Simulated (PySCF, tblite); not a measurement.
# C4H2ClN2Se radical: geometry, infrared bands and EPR parameters

What infrared bands and EPR parameters should C4H2ClN2Se radical (`C=Nc1n[se][c]c1Cl`) show?

The runs use tblite 0.8.0 and PySCF 2.14.0, with density-fitted response routines of our own; the level of theory stands in each step. All values are computed, except where a source is named. Atoms are numbered from 0 throughout.

## 1. Starting geometry

10 atoms, charge 0, multiplicity 2; geometry from: force field or distance geometry start.

Bonds of the start (Å): C0–N1 1.29, N1–C2 1.43, C2–N3 1.33, N3–Se4 1.65, Se4–C5 1.99, C5–C6 1.35, C6–Cl7 1.81, C6–C2 1.35, C0–H8 1.10, C0–H9 1.07.

## 2. Relaxing the molecule with GFN2-xTB

What the job is given:

```
{"job": {"kind": "relax", "xc": "GFN2-xTB", "basis": "xTB"}, "charge": 0, "multiplicity": 2}
C      1.964700    -0.086900    -0.052500
N      0.968000    -0.608600    -0.676000
C     -0.395000    -0.487000    -0.275400
N     -1.209900    -1.542400    -0.244300
Se    -2.750400    -1.197100     0.238600
C     -2.280100     0.725600     0.410800
C     -0.980300     0.687200     0.058400
Cl    -0.008300     2.214600     0.054000
H      1.724500     0.509400     0.839700
H      2.975800    -0.210000    -0.375900
```

Command:

```sh
OMP_NUM_THREADS=1 python probes_run.py task.json out
```

One launch serves the whole session: the jobs run in the order shown.

What it wrote:

```text
step      E/eV     max force
  0    -625.43930    4.730
  1    -626.00975    1.696
  2    -626.10693    1.412
  3    -626.15824    0.536
  4    -626.17527    0.352
  5    -626.19075    0.303
  6    -626.19796    0.256
  7    -626.20425    0.172
  8    -626.20713    0.166
  9    -626.20950    0.124
 10    -626.21154    0.124
 11    -626.21380    0.130
 12    -626.21618    0.154
 13    -626.21886    0.149
 14    -626.22163    0.146
 15    -626.22406    0.135
 16    -626.22580    0.118
 17    -626.22699    0.125
 18    -626.22782    0.083
 19    -626.22842    0.058
 20    -626.22893    0.071
 21    -626.22943    0.093
 22    -626.22995    0.084
 23    -626.23046    0.080
 24    -626.23089    0.079
 25    -626.23121    0.053
 26    -626.23143    0.041
 27    -626.23156    0.025
 28    -626.23163    0.020
 29    -626.23169    0.022
 30    -626.23174    0.021
 31    -626.23177    0.018
 32    -626.23179    0.012
 33    -626.23181    0.011
 34    -626.23183    0.016
 35    -626.23185    0.020
 36    -626.23188    0.019
 37    -626.23190    0.016
 38    -626.23193    0.016
 39    -626.23197    0.017
 40    -626.23201    0.016
 41    -626.23203    0.015
 42    -626.23204    0.011
 43    -626.23205    0.008
```

The steps of the relaxation: (not every step is listed)

| step | energy from step 0 (eV) | largest force (eV/Å) |
| --- | --- | --- |
| 0 | 0.0000 | 4.7295 |
| 1 | -0.5705 | 1.6956 |
| 2 | -0.6676 | 1.4122 |
| 3 | -0.7189 | 0.5362 |
| 4 | -0.7360 | 0.3516 |
| 5 | -0.7514 | 0.3026 |
| 6 | -0.7587 | 0.2563 |
| 7 | -0.7649 | 0.1722 |
| 8 | -0.7678 | 0.1656 |
| 11 | -0.7745 | 0.1302 |
| 14 | -0.7823 | 0.1461 |
| 17 | -0.7877 | 0.1252 |
| 20 | -0.7896 | 0.0714 |
| 23 | -0.7912 | 0.0801 |
| 26 | -0.7921 | 0.0414 |
| 29 | -0.7924 | 0.0220 |
| 32 | -0.7925 | 0.0124 |
| 35 | -0.7926 | 0.0197 |
| 38 | -0.7926 | 0.0157 |
| 39 | -0.7927 | 0.0174 |
| 40 | -0.7927 | 0.0157 |
| 41 | -0.7927 | 0.0149 |
| 42 | -0.7927 | 0.0110 |
| 43 | -0.7927 | 0.0077 |

Close pairs (by a distance rule), those that changed most:

| bond | before (Å) | after (Å) | change (Å) |
| --- | --- | --- | --- |
| Se4–C5 | 1.987 | 1.850 | -0.137 |
| N3–Se4 | 1.651 | 1.778 | +0.127 |
| C2–C6 | 1.354 | 1.467 | +0.113 |
| C6–Cl7 | 1.810 | 1.711 | -0.099 |
| N1–C2 | 1.426 | 1.339 | -0.087 |
| C0–N1 | 1.286 | 1.253 | -0.033 |
| C2–N3 | 1.334 | 1.309 | -0.025 |
| C0–H9 | 1.069 | 1.081 | +0.012 |

The end geometry stands in the next job.

## 3. Harmonic vibrations with GFN2-xTB

What the job is given:

```
{"job": {"kind": "ir", "xc": "GFN2-xTB", "basis": "xTB"}, "charge": 0, "multiplicity": 2}
C      1.949074    -0.085014    -0.027636
N      0.933227    -0.607575    -0.542246
C     -0.367571    -0.506525    -0.241384
N     -1.127097    -1.571874    -0.204127
Se    -2.807722    -1.131115     0.172003
C     -2.316700     0.646866     0.314507
C     -1.007386     0.781947     0.046599
Cl    -0.094977     2.229155     0.083333
H      1.953286     0.470761     0.909230
H      2.894748    -0.221974    -0.532807
```

What it wrote:

```text
mode    cm-1     km/mol
  1     110.5      6.09
  2     151.7      2.29
  3     172.0      3.10
  4     216.2     14.79
  5     275.7      3.34
  6     310.2     25.22
  7     346.5      4.41
  8     395.3     12.38
  9     437.6     41.61
 10     597.4     22.87
 11     634.8     40.11
 12     660.5     18.48
 13     700.7     30.75
 14     753.5     24.23
 15     946.0     23.62
 16     981.6     53.03
 17    1091.5      8.87
 18    1155.6     53.85
 19    1380.5      8.40
 20    1436.1      3.72
 21    1483.2     12.60
 22    1740.8     21.77
 23    2947.8     14.26
 24    3064.6      0.49
```

Which atoms move in the most intense modes:

| cm⁻¹ | km/mol | atoms |
| --- | --- | --- |
| 310 | 25.2 | Cl7 42 %, Se4 20 % |
| 438 | 41.6 | N1 19 %, N3 16 %, H9 13 %, Cl7 12 % |
| 635 | 40.1 | C5 36 %, N1 18 %, C2 18 % |
| 701 | 30.8 | C5 57 % |
| 754 | 24.2 | N3 55 % |
| 946 | 23.6 | H9 40 %, H8 34 %, C0 23 % |
| 982 | 53.0 | C6 69 %, N3 10 % |
| 1156 | 53.9 | C2 48 %, N1 16 %, N3 13 %, H8 11 % |

## 4. g tensor and hyperfine couplings: B3LYP/def2-TZVP-core+pcH-1

The job, as its differences from that of step 3:

```diff
@@ -1,2 +1,2 @@
-{"job": {"kind": "ir", "xc": "GFN2-xTB", "basis": "xTB"}, "charge": 0, "multiplicity": 2}
+{"job": {"kind": "epr", "basis": "pcH-1"}, "charge": 0, "multiplicity": 2}
 C      1.949074    -0.085014    -0.027636
```

Level: UKS B3LYP, def2-TZVP-core on Se, pcH-1 on C Cl H N, non-relativistic, mean-field spin-orbit, GIAO.

What it wrote:

```text
UKS, coarse grid
  cycle   1  E = -3124.63896240  |g| = 1.53e+00
  cycle   2  E = -3124.24115510  |g| = 1.17e+00
  cycle   3  E = -3124.21742692  |g| = 1.05e+00
  cycle   4  E = -3124.71089851  |g| = 4.06e-01
  cycle   5  E = -3124.77345034  |g| = 1.96e-01
  cycle   6  E = -3124.78972751  |g| = 9.77e-02
  cycle   7  E = -3124.79397253  |g| = 3.55e-02
  cycle   8  E = -3124.79459077  |g| = 2.14e-02
  cycle   9  E = -3124.79500238  |g| = 1.11e-02
  cycle  10  E = -3124.79514951  |g| = 4.77e-03
  cycle  11  E = -3124.79520853  |g| = 2.03e-03
  cycle  12  E = -3124.79521351  |g| = 1.17e-03
  cycle  13  E = -3124.79521765  |g| = 7.60e-04
UKS, final grid
  cycle   1  E = -3124.79524101  |g| = 1.20e-03
  cycle   2  E = -3124.79523931  |g| = 2.28e-03
  cycle   3  E = -3124.79524185  |g| = 2.25e-04
  cycle   4  E = -3124.79524189  |g| = 1.50e-04
  cycle   5  E = -3124.79524194  |g| = 1.18e-04
  cycle   6  E = -3124.79524196  |g| = 5.62e-05
  cycle   7  E = -3124.79524197  |g| = 3.07e-05
  cycle   8  E = -3124.79524197  |g| = 8.87e-06
E = -3124.79524197 Eh   <S^2> = 0.7597 (exact 0.7500)
g shifts (ppm)      1          2          3
  rmc          -180       -180       -180
  gc             32        -16          1
  oz_so      -12736      -1108       7913
  total      -12865      -1303       7752
hyperfine (MHz)  atom isotope    a_iso     a_fc   dipolar eigenvalues
    0   13C       3.37       3.48     -1.16     -0.17      1.34
    1   14N       1.97       2.01     -1.91     -1.42      3.33
    2   13C      55.50      55.25     -3.89     -3.66      7.55
    3   14N      -6.74      -6.90     -8.48     -5.52     14.00
    4  77Se      44.61      39.67    -43.01    -35.90     78.91
    5   13C     465.12     465.84    -71.32    -53.50    124.82
    6   13C       5.57       5.46    -16.22     -1.25     17.47
    7  35Cl       2.90       3.07     -5.81     -1.82      7.63
    8    1H       5.31       5.33     -1.22     -0.18      1.39
    9    1H       2.83       2.83     -1.08     -0.68      1.77
```

It took 4.1 min on 1 thread of Arm Neoverse V2, shared host; peak memory 1.4 GiB.

Principal g values 1.98945, 2.00102, 2.01007; g(iso) = 2.00018, against 2.00232 for a free electron.

Hyperfine couplings, nucleus by nucleus at this fixed geometry (no averaging over rotations):

| nuclei | isotope | a(iso) (MHz) | a(iso) (G, at g = 2.0023) | largest dipolar term (MHz) |
| --- | --- | --- | --- | --- |
| C5 | 13C | 465.1 | 166.0 | 124.8 |
| C2 | 13C | 55.5 | 19.8 | 7.6 |
| Se4 | 77Se | 44.6 | 15.9 | 78.9 |
| N3 | 14N | -6.7 | -2.4 | 14.0 |
| C6 | 13C | 5.6 | 2.0 | 17.5 |
| H8 | 1H | 5.3 | 1.9 | 1.4 |
| C0 | 13C | 3.4 | 1.2 | 1.3 |
| Cl7 | 35Cl | 2.9 | 1.0 | 7.6 |
| H9 | 1H | 2.8 | 1.0 | 1.8 |
| N1 | 14N | 2.0 | 0.7 | 3.3 |

Mulliken spin populations:

| atom | value (e) |
| --- | --- |
| C0 | 0.01 |
| N1 | 0.02 |
| C2 | 0.04 |
| N3 | 0.08 |
| Se4 | 0.01 |
| C5 | 0.92 |
| C6 | -0.09 |
| Cl7 | 0.01 |
| H8 | 0.00 |
| H9 | 0.00 |

In first order the couplings over 0.8 MHz of 14N, 1H, 35Cl give 112 distinct lines over 12.2 G.

The fields below are evaluated on a grid from the run's orbitals.

ELF in a plane through or near 8 of the atoms.

Values, 10 rows by 14 columns:
```
0.00 0.00 0.00 0.00 0.00 0.00 0.00 0.00 0.00 0.00 0.00 0.00 0.00 0.00
0.00 0.00 0.00 0.00 0.00 0.02 0.22 0.47 0.32 0.00 0.00 0.00 0.00 0.00
0.00 0.00 0.00 0.00 0.04 0.46 0.74 0.69 0.75 0.02 0.14 0.09 0.00 0.00
0.00 0.00 0.00 0.00 0.01 0.53 0.79 0.38 0.47 0.52 0.89 0.74 0.03 0.00
0.00 0.00 0.02 0.13 0.43 0.28 0.03 0.49 0.53 0.54 0.44 0.42 0.02 0.00
0.00 0.01 0.90 1.00 0.28 0.76 0.75 0.27 0.48 0.22 0.29 0.50 0.46 0.05
0.00 0.00 0.66 0.96 0.31 0.73 0.71 0.27 0.41 0.78 0.23 0.65 0.80 0.16
0.00 0.00 0.00 0.01 0.02 0.30 0.11 0.16 0.93 0.67 0.09 0.49 0.27 0.01
0.00 0.00 0.00 0.00 0.00 0.00 0.00 0.02 0.25 0.09 0.00 0.00 0.00 0.00
0.00 0.00 0.00 0.00 0.00 0.00 0.00 0.00 0.00 0.00 0.00 0.00 0.00 0.00
```
The map spans 11.0 Å across and 9.6 Å up, centred on the molecule. Atoms in the plane (x, y in Å): C0 (-1.9, -0.3), N1 (-0.9, -0.8), C2 (0.4, -0.5), N3 (1.3, -1.5), C5 (2.3, 0.9), C6 (0.9, 0.9), Cl7 (-0.1, 2.2), H9 (-2.9, -0.6).

On the surface of density 0.002 e/bohr³ the electrostatic potential runs from -1.42 V near N3 to 1.26 V near Se4.

The spin density lies nearest to C5 72 %; N3 9 %.

## 5. Summary of results

```
                                 quantity                 value
strongest single infrared mode (GFN2-xTB)  1156 cm⁻¹, 54 km/mol
             zero-point energy (GFN2-xTB)         31.4 kcal/mol
                           g(iso) (B3LYP)               2.00018
                                     ⟨S²⟩    0.760 (exact 0.75)
                           largest a(iso)  13C on C5, 465.1 MHz
    surface potential, least and greatest    -1.42 V and 1.26 V
```

Over 43 steps the energy fell by 0.793 eV; of the close pairs, Se4–C5 changed most, 1.987 to 1.850 Å. All 24 modes are real, so the xTB geometry is a minimum. The strongest single mode, at 1156 cm⁻¹, is spread over several atoms, C2, N1, N3, H8 among them. GFN2-xTB is a fitted tight-binding method: band positions and strengths are rough. Its intensities can rank the bands wrongly. C5 carries the largest spin population, 0.92 e. The isotropic g lies 2.1 ppt below the free-electron value. The hyperfine terms hold no scalar relativity, which the heavier nuclei need.
